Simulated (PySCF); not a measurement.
# CH₅NSSi: core binding energies at several levels of theory, part 4 of 4

PySCF 2.14.0. Atoms count from 0. The steps go on from the part before.

### Step 9. Core-electron binding energies: SCAN, X2C

Job settings and geometry (Å):

```
{"job": {"kind": "xps", "basis": "def2-TZVP"}, "charge": 0, "multiplicity": 1}
N      2.068488     0.170683    -0.273788
C      1.049741     0.161271     0.489238
Si    -0.648707    -0.571884     0.063888
S     -2.204123     0.889939     0.293238
H      1.857560    -0.292071    -1.168738
H      1.167290     0.643228     1.479288
H     -0.542869    -1.090351    -1.336304
H     -1.026460    -1.666791     1.002961
H     -1.668985     1.755820    -0.596242
```

Method: delta-SCF UKS SCAN, def2-TZVP on the ionised atom, pcseg-1 elsewhere, spin-free X2C.

The log of the run:

```text
ground state, core basis on atom 0 (N), 106 functions
  cycle   1  E = -785.02182380  |g| = 3.83e-01
  cycle   2  E = -784.94476307  |g| = 6.76e-01
  cycle   3  E = -785.05557494  |g| = 1.69e-01
  cycle   4  E = -785.06256051  |g| = 3.03e-02
  cycle   5  E = -785.06282147  |g| = 6.80e-03
  cycle   6  E = -785.06283924  |g| = 3.00e-03
  cycle   7  E = -785.06284083  |g| = 7.81e-04
  cycle   8  E = -785.06284124  |g| = 3.36e-04
  E(ground) = -785.11172803 Eh
hole in N 1s of atom 0
  cycle   1  E = -769.46370977  |g| = 1.79e+00
  cycle   2  E = -767.46680681  |g| = 2.20e+00
  cycle   3  E = -769.61246550  |g| = 8.79e-01
  cycle   4  E = -770.08628801  |g| = 3.84e-01
  cycle   5  E = -770.13324510  |g| = 2.10e-01
  cycle   6  E = -770.15714399  |g| = 3.46e-02
  cycle   7  E = -770.15810853  |g| = 9.56e-03
  cycle   8  E = -770.15816378  |g| = 3.62e-03
  cycle   9  E = -770.15817656  |g| = 1.54e-03
  cycle  10  E = -770.15817891  |g| = 8.18e-04
  cycle  11  E = -770.15818013  |g| = 4.61e-04
  E(ion) = -770.20648770 Eh   <S^2> = 0.7794   hole on atom = 1.000   binding energy = 405.592 eV
ground state, core basis on atom 1 (C), 106 functions
  cycle   1  E = -785.05456027  |g| = 2.05e-02
  cycle   2  E = -785.05425752  |g| = 4.10e-02
  cycle   3  E = -785.05464811  |g| = 6.98e-03
  cycle   4  E = -785.05465776  |g| = 2.14e-03
  cycle   5  E = -785.05466114  |g| = 5.56e-04
  cycle   6  E = -785.05466007  |g| = 1.44e-04
  E(ground) = -785.10470744 Eh
hole in C 1s of atom 1
  cycle   1  E = -773.75876281  |g| = 1.47e+00
  cycle   2  E = -771.40711928  |g| = 2.10e+00
  cycle   3  E = -772.54635304  |g| = 1.57e+00
  cycle   4  E = -774.18591314  |g| = 5.00e-01
  cycle   5  E = -774.23493064  |g| = 3.99e-01
  cycle   6  E = -774.31436964  |g| = 4.05e-02
  cycle   7  E = -774.31486071  |g| = 3.10e-02
  cycle   8  E = -774.31579454  |g| = 1.06e-02
  cycle   9  E = -774.31607060  |g| = 7.73e-03
  cycle  10  E = -774.31631661  |g| = 5.50e-03
  cycle  11  E = -774.31645596  |g| = 3.78e-03
  cycle  12  E = -774.31647394  |g| = 1.65e-03
  cycle  13  E = -774.31647984  |g| = 7.73e-04
  cycle  14  E = -774.31648030  |g| = 3.91e-04
  E(ion) = -774.36529687 Eh   <S^2> = 0.8555   hole on atom = 1.000   binding energy = 292.234 eV
ground state, core basis on atom 2 (Si), 108 functions
  cycle   1  E = -785.07967760  |g| = 5.11e-02
  cycle   2  E = -785.07864763  |g| = 7.57e-02
  cycle   3  E = -785.07996378  |g| = 2.73e-02
  cycle   4  E = -785.08013229  |g| = 5.66e-03
  cycle   5  E = -785.08014407  |g| = 9.06e-04
  cycle   6  E = -785.08014384  |g| = 3.66e-04
  E(ground) = -785.08930245 Eh
hole in Si 1s of atom 2
  cycle   1  E = -716.10259273  |g| = 2.95e+00
  cycle   2  E = -715.57904207  |g| = 2.02e+00
  cycle   3  E = -716.08101620  |g| = 1.24e+00
  cycle   4  E = -716.94604747  |g| = 4.48e-01
  cycle   5  E = -716.99458515  |g| = 2.90e-01
  cycle   6  E = -717.04177841  |g| = 5.64e-02
  cycle   7  E = -717.04387573  |g| = 2.10e-02
  cycle   8  E = -717.04415628  |g| = 6.29e-03
  cycle   9  E = -717.04418051  |g| = 9.97e-04
  cycle  10  E = -717.04418192  |g| = 5.52e-04
  cycle  11  E = -717.04418078  |g| = 2.16e-04
  E(ion) = -717.06229905 Eh   <S^2> = 0.7524   hole on atom = 1.000   binding energy = 1851.109 eV
hole in Si 2p of atom 2
  cycle   1  E = -780.77666728  |g| = 1.18e+00
  cycle   2  E = -780.20081624  |g| = 1.36e+00
  cycle   3  E = -780.83352587  |g| = 6.90e-01
  cycle   4  E = -781.06927858  |g| = 2.50e-01
  cycle   5  E = -781.09062608  |g| = 1.21e-01
  cycle   6  E = -781.09956406  |g| = 2.62e-02
  cycle   7  E = -781.10002590  |g| = 8.46e-03
  cycle   8  E = -781.10006813  |g| = 1.95e-03
  cycle   9  E = -781.10007110  |g| = 5.63e-04
  cycle  10  E = -781.10007098  |g| = 1.96e-04
  E(ion) = -781.12316426 Eh   <S^2> = 0.7519   hole on atom = 1.003   binding energy = 107.924 eV
  2p3/2 = 107.688 eV   2p1/2 = 108.300 eV
ground state, core basis on atom 3 (S), 108 functions
  cycle   1  E = -785.06697488  |g| = 4.76e-02
  cycle   2  E = -785.06655011  |g| = 5.45e-02
  cycle   3  E = -785.06754062  |g| = 1.04e-02
  cycle   4  E = -785.06755481  |g| = 4.83e-03
  cycle   5  E = -785.06756004  |g| = 1.40e-03
  cycle   6  E = -785.06756350  |g| = 2.78e-04
  E(ground) = -785.10435430 Eh
hole in S 1s of atom 3
  cycle   1  E = -692.79969554  |g| = 3.44e+00
  cycle   2  E = -691.02038233  |g| = 2.26e+00
  cycle   3  E = -683.78226141  |g| = 2.90e+00
  cycle   4  E = -693.67843279  |g| = 6.08e-01
  cycle   5  E = -693.67244955  |g| = 6.30e-01
  cycle   6  E = -693.85921125  |g| = 1.67e-01
  cycle   7  E = -693.87524607  |g| = 5.01e-02
  cycle   8  E = -693.87669687  |g| = 1.76e-02
  cycle   9  E = -693.87688699  |g| = 4.55e-03
  cycle  10  E = -693.87689829  |g| = 1.01e-03
  cycle  11  E = -693.87689938  |g| = 4.09e-04
  E(ion) = -693.90768759 Eh   <S^2> = 0.7513   hole on atom = 1.000   binding energy = 2481.588 eV
hole in S 2p of atom 3
  cycle   1  E = -778.37031698  |g| = 1.46e+00
  cycle   2  E = -776.38299334  |g| = 1.77e+00
  cycle   3  E = -776.32233844  |g| = 1.74e+00
  cycle   4  E = -778.65672222  |g| = 5.00e-01
  cycle   5  E = -778.69596571  |g| = 4.39e-01
  cycle   6  E = -778.79539862  |g| = 8.82e-02
  cycle   7  E = -778.79961891  |g| = 3.12e-02
  cycle   8  E = -778.80016937  |g| = 8.78e-03
  cycle   9  E = -778.80021472  |g| = 2.54e-03
  cycle  10  E = -778.80021900  |g| = 6.82e-04
  cycle  11  E = -778.80021799  |g| = 2.83e-04
  E(ion) = -778.84450814 Eh   <S^2> = 0.7531   hole on atom = 1.001   binding energy = 170.339 eV
  2p3/2 = 170.095 eV   2p1/2 = 171.315 eV
```

Run time: 15 s. Hardware: 1 thread of Arm Neoverse V2, shared host; peak memory 0.51 GiB.

The holes in one table. −ε is the ground-state orbital energy:

```
       hole  stands for                  environment  ΔSCF (eV; 2p as the shell's mean)  −ε (eV)   ⟨S²⟩
  N1s on N0          N0               imine nitrogen                             405.59    386.3  0.779
  C1s on C1          C1                   C=N carbon                  292.23 (doubtful)    275.0  0.856
Si1s on Si2         Si2  silicon bonded to C, S, 2 H                            1851.11   1795.2  0.752
Si2p on Si2         Si2  silicon bonded to C, S, 2 H                             107.89     97.1  0.752
  S1s on S3          S3       sulfur bonded to Si, H                            2481.59   2416.4  0.751
  S2p on S3          S3       sulfur bonded to Si, H                             170.50    158.6  0.753
```

Doubtful: the ion did not converge, its hole moved, or its ⟨S²⟩ is well above 0.75.

With the spin-orbit splitting: Si2 2p3/2 107.69, 2p1/2 108.30 eV; S3 2p3/2 170.10, 2p1/2 171.31 eV. The table gives each 2p level as the mean over the whole 2p shell (two parts 2p3/2, one part 2p1/2), which differs a little from the single hole in the log.

### Step 10. Core-electron binding energies: SCAN, non-relativistic

The job, as its differences from that of step 9:

```diff
@@ -1,2 +1,2 @@
-{"job": {"kind": "xps", "basis": "def2-TZVP"}, "charge": 0, "multiplicity": 1}
+{"job": {"kind": "xps", "x2c": false}, "charge": 0, "multiplicity": 1}
 N      2.068488     0.170683    -0.273788
```

Level: delta-SCF UKS SCAN, pcX-2 on the ionised atom, pcseg-1 elsewhere, non-relativistic.

The log of the run:

```text
ground state, core basis on atom 0 (N), 120 functions
  cycle   1  E = -783.45802668  |g| = 3.81e-01
  cycle   2  E = -783.38287159  |g| = 6.72e-01
  cycle   3  E = -783.49025699  |g| = 1.69e-01
  cycle   4  E = -783.49697040  |g| = 3.82e-02
  cycle   5  E = -783.49737691  |g| = 7.00e-03
  cycle   6  E = -783.49739162  |g| = 3.29e-03
  cycle   7  E = -783.49739576  |g| = 9.27e-04
  cycle   8  E = -783.49739620  |g| = 3.21e-04
  E(ground) = -783.54627026 Eh
hole in N 1s of atom 0
  cycle   1  E = -767.90426609  |g| = 1.85e+00
  cycle   2  E = -765.86171526  |g| = 2.40e+00
  cycle   3  E = -768.15375060  |g| = 8.10e-01
  cycle   4  E = -768.22287568  |g| = 7.28e-01
  cycle   5  E = -768.58533866  |g| = 1.96e-01
  cycle   6  E = -768.61669334  |g| = 6.49e-02
  cycle   7  E = -768.62000180  |g| = 2.08e-02
  cycle   8  E = -768.62028382  |g| = 6.42e-03
  cycle   9  E = -768.62031558  |g| = 2.81e-03
  cycle  10  E = -768.62032365  |g| = 1.49e-03
  cycle  11  E = -768.62032383  |g| = 5.53e-04
  cycle  12  E = -768.62032518  |g| = 1.93e-04
  E(ion) = -768.66875393 Eh   <S^2> = 0.7819   hole on atom = 1.000   binding energy = 404.838 eV
ground state, core basis on atom 1 (C), 120 functions
  cycle   1  E = -783.48847670  |g| = 4.07e-02
  cycle   2  E = -783.48829342  |g| = 3.32e-02
  cycle   3  E = -783.48826847  |g| = 3.38e-02
  cycle   4  E = -783.48854144  |g| = 3.78e-03
  cycle   5  E = -783.48854817  |g| = 6.31e-04
  cycle   6  E = -783.48854784  |g| = 1.41e-04
  E(ground) = -783.53864073 Eh
hole in C 1s of atom 1
  cycle   1  E = -772.19493502  |g| = 1.50e+00
  cycle   2  E = -769.78478168  |g| = 2.27e+00
  cycle   3  E = -771.68405579  |g| = 1.28e+00
  cycle   4  E = -772.65261192  |g| = 5.00e-01
  cycle   5  E = -772.70019003  |g| = 3.78e-01
  cycle   6  E = -772.76675453  |g| = 5.63e-02
  cycle   7  E = -772.76828165  |g| = 2.67e-02
  cycle   8  E = -772.76898135  |g| = 1.27e-02
  cycle   9  E = -772.76929818  |g| = 7.79e-03
  cycle  10  E = -772.76955692  |g| = 5.75e-03
  cycle  11  E = -772.76969514  |g| = 3.78e-03
  cycle  12  E = -772.76970914  |g| = 1.99e-03
  cycle  13  E = -772.76971914  |g| = 1.12e-03
  cycle  14  E = -772.76972208  |g| = 5.74e-04
  cycle  15  E = -772.76972218  |g| = 3.38e-04
  E(ion) = -772.81883524 Eh   <S^2> = 0.8674   hole on atom = 1.000   binding energy = 291.701 eV
ground state, core basis on atom 2 (Si), 131 functions
  cycle   1  E = -783.52264612  |g| = 2.73e-02
  cycle   2  E = -783.52245794  |g| = 3.27e-02
  cycle   3  E = -783.52267170  |g| = 1.73e-02
  cycle   4  E = -783.52273742  |g| = 5.78e-03
  cycle   5  E = -783.52274589  |g| = 6.66e-04
  cycle   6  E = -783.52274436  |g| = 2.23e-04
  E(ground) = -783.53267142 Eh
hole in Si 1s of atom 2
  cycle   1  E = -714.73119010  |g| = 4.32e+00
  cycle   2  E = -714.22956441  |g| = 2.40e+00
  cycle   3  E = -714.58456920  |g| = 1.40e+00
  cycle   4  E = -715.58239048  |g| = 6.43e-01
  cycle   5  E = -715.71645582  |g| = 3.56e-01
  cycle   6  E = -715.78337555  |g| = 8.32e-02
  cycle   7  E = -715.78756474  |g| = 3.39e-02
  cycle   8  E = -715.78833581  |g| = 9.52e-03
  cycle   9  E = -715.78838889  |g| = 1.99e-03
  cycle  10  E = -715.78839183  |g| = 6.39e-04
  cycle  11  E = -715.78839129  |g| = 2.45e-04
  E(ion) = -715.80606548 Eh   <S^2> = 0.7526   hole on atom = 1.000   binding energy = 1842.935 eV
hole in Si 2p of atom 2
  cycle   1  E = -779.22124762  |g| = 1.23e+00
  cycle   2  E = -778.65676319  |g| = 1.42e+00
  cycle   3  E = -779.30205380  |g| = 6.71e-01
  cycle   4  E = -779.51776573  |g| = 2.59e-01
  cycle   5  E = -779.54033796  |g| = 1.24e-01
  cycle   6  E = -779.54970505  |g| = 2.63e-02
  cycle   7  E = -779.55015217  |g| = 9.78e-03
  cycle   8  E = -779.55020979  |g| = 2.78e-03
  cycle   9  E = -779.55021440  |g| = 5.78e-04
  cycle  10  E = -779.55021415  |g| = 2.79e-04
  E(ion) = -779.57282303 Eh   <S^2> = 0.7522   hole on atom = 1.002   binding energy = 107.753 eV
  2p3/2 = 107.514 eV   2p1/2 = 108.132 eV
ground state, core basis on atom 3 (S), 131 functions
  cycle   1  E = -783.51284183  |g| = 5.01e-02
  cycle   2  E = -783.51256084  |g| = 5.26e-02
  cycle   3  E = -783.51321215  |g| = 8.43e-03
  cycle   4  E = -783.51323284  |g| = 2.95e-03
  cycle   5  E = -783.51323615  |g| = 7.88e-04
  cycle   6  E = -783.51323568  |g| = 3.36e-04
  E(ground) = -783.55037019 Eh
hole in S 1s of atom 3
  cycle   1  E = -691.55859531  |g| = 5.03e+00
  cycle   2  E = -689.85788375  |g| = 2.59e+00
  cycle   3  E = -681.04104055  |g| = 3.32e+00
  cycle   4  E = -692.55596240  |g| = 6.38e-01
  cycle   5  E = -692.51259736  |g| = 7.07e-01
  cycle   6  E = -692.74608436  |g| = 1.68e-01
  cycle   7  E = -692.76106213  |g| = 4.43e-02
  cycle   8  E = -692.76212765  |g| = 1.55e-02
  cycle   9  E = -692.76226326  |g| = 3.47e-03
  cycle  10  E = -692.76226837  |g| = 8.22e-04
  cycle  11  E = -692.76226838  |g| = 3.61e-04
  E(ion) = -692.79051194 Eh   <S^2> = 0.7515   hole on atom = 1.000   binding energy = 2469.702 eV
hole in S 2p of atom 3
  cycle   1  E = -776.82411532  |g| = 1.52e+00
  cycle   2  E = -774.87478510  |g| = 1.84e+00
  cycle   3  E = -774.89197899  |g| = 1.73e+00
  cycle   4  E = -777.12110049  |g| = 5.04e-01
  cycle   5  E = -777.16595322  |g| = 4.24e-01
  cycle   6  E = -777.25771971  |g| = 8.93e-02
  cycle   7  E = -777.26180266  |g| = 3.16e-02
  cycle   8  E = -777.26232669  |g| = 7.26e-03
  cycle   9  E = -777.26235300  |g| = 2.49e-03
  cycle  10  E = -777.26235699  |g| = 7.13e-04
  cycle  11  E = -777.26235707  |g| = 3.29e-04
  E(ion) = -777.30623217 Eh   <S^2> = 0.7531   hole on atom = 1.001   binding energy = 169.912 eV
  2p3/2 = 169.664 eV   2p1/2 = 170.890 eV
```

Wall time 16 s (1 thread of Arm Neoverse V2, shared host); peak memory 0.51 GiB.

The holes in one table. −ε is the ground-state orbital energy:

```
       hole  stands for                  environment  ΔSCF (eV; 2p as the shell's mean)  −ε (eV)   ⟨S²⟩
  N1s on N0          N0               imine nitrogen                             404.84    386.2  0.782
  C1s on C1          C1                   C=N carbon                  291.70 (doubtful)    275.0  0.867
Si1s on Si2         Si2  silicon bonded to C, S, 2 H                            1842.93   1790.1  0.753
Si2p on Si2         Si2  silicon bonded to C, S, 2 H                             107.72     97.1  0.752
  S1s on S3          S3       sulfur bonded to Si, H                            2469.70   2407.9  0.751
  S2p on S3          S3       sulfur bonded to Si, H                             170.07    158.4  0.753
```

Doubtful: the ion did not converge, its hole moved, or its ⟨S²⟩ is well above 0.75.

With the spin-orbit splitting: Si2 2p3/2 107.51, 2p1/2 108.13 eV; S3 2p3/2 169.66, 2p1/2 170.89 eV. The table gives each 2p level as the mean over the whole 2p shell (two parts 2p3/2, one part 2p1/2), which differs a little from the single hole in the log.

### Step 11. Results

The summary covers parts 1 to 4.

```
                                           quantity                  value
                                        point group                     C1
               rotational constants (main isotopes)  11.73, 2.07, 1.90 GHz
                   N1s binding energies, SCAN/pcX-2           N0 405.05 eV
                  Si1s binding energies, SCAN/pcX-2         Si2 1847.28 eV
                  Si2p binding energies, SCAN/pcX-2          Si2 107.67 eV
                   S1s binding energies, SCAN/pcX-2          S3 2477.42 eV
                   S2p binding energies, SCAN/pcX-2           S3 170.04 eV
                  N1s binding energies, B3LYP/pcX-2           N0 405.05 eV
                  C1s binding energies, B3LYP/pcX-2           C1 291.91 eV
                 Si1s binding energies, B3LYP/pcX-2         Si2 1845.93 eV
                 Si2p binding energies, B3LYP/pcX-2          Si2 107.66 eV
                  S1s binding energies, B3LYP/pcX-2          S3 2475.30 eV
                  S2p binding energies, B3LYP/pcX-2           S3 169.73 eV
                   N1s binding energies, PBE0/pcX-2           N0 404.58 eV
                   C1s binding energies, PBE0/pcX-2           C1 291.39 eV
                  Si1s binding energies, PBE0/pcX-2         Si2 1845.11 eV
                  Si2p binding energies, PBE0/pcX-2          Si2 107.35 eV
                   S1s binding energies, PBE0/pcX-2          S3 2474.67 eV
                   S2p binding energies, PBE0/pcX-2           S3 169.55 eV
                    N1s binding energies, PBE/pcX-2           N0 404.17 eV
                    C1s binding energies, PBE/pcX-2           C1 290.92 eV
                   Si1s binding energies, PBE/pcX-2         Si2 1843.87 eV
                   Si2p binding energies, PBE/pcX-2          Si2 106.93 eV
                    S1s binding energies, PBE/pcX-2          S3 2473.28 eV
                    S2p binding energies, PBE/pcX-2           S3 169.12 eV
                     N1s binding energies, HF/pcX-2           N0 404.68 eV
                    Si1s binding energies, HF/pcX-2         Si2 1848.37 eV
                    Si2p binding energies, HF/pcX-2          Si2 107.33 eV
                     S1s binding energies, HF/pcX-2          S3 2478.40 eV
                     S2p binding energies, HF/pcX-2           S3 169.52 eV
                   N1s binding energies, SCAN/pcX-1           N0 405.03 eV
                  Si1s binding energies, SCAN/pcX-1         Si2 1847.34 eV
                  Si2p binding energies, SCAN/pcX-1          Si2 107.84 eV
                   S1s binding energies, SCAN/pcX-1          S3 2477.46 eV
                   S2p binding energies, SCAN/pcX-1           S3 170.17 eV
               N1s binding energies, SCAN/def2-TZVP           N0 405.59 eV
              Si1s binding energies, SCAN/def2-TZVP         Si2 1851.11 eV
              Si2p binding energies, SCAN/def2-TZVP          Si2 107.89 eV
               S1s binding energies, SCAN/def2-TZVP          S3 2481.59 eV
               S2p binding energies, SCAN/def2-TZVP           S3 170.50 eV
 N1s binding energies, SCAN/pcX-2, non-relativistic           N0 404.84 eV
Si1s binding energies, SCAN/pcX-2, non-relativistic         Si2 1842.93 eV
Si2p binding energies, SCAN/pcX-2, non-relativistic          Si2 107.72 eV
 S1s binding energies, SCAN/pcX-2, non-relativistic          S3 2469.70 eV
 S2p binding energies, SCAN/pcX-2, non-relativistic           S3 170.07 eV
```

What this shows: Over 7 steps the energy fell by 0.162 eV; of the close pairs, S3–H8 changed most, 1.302 to 1.352 Å.
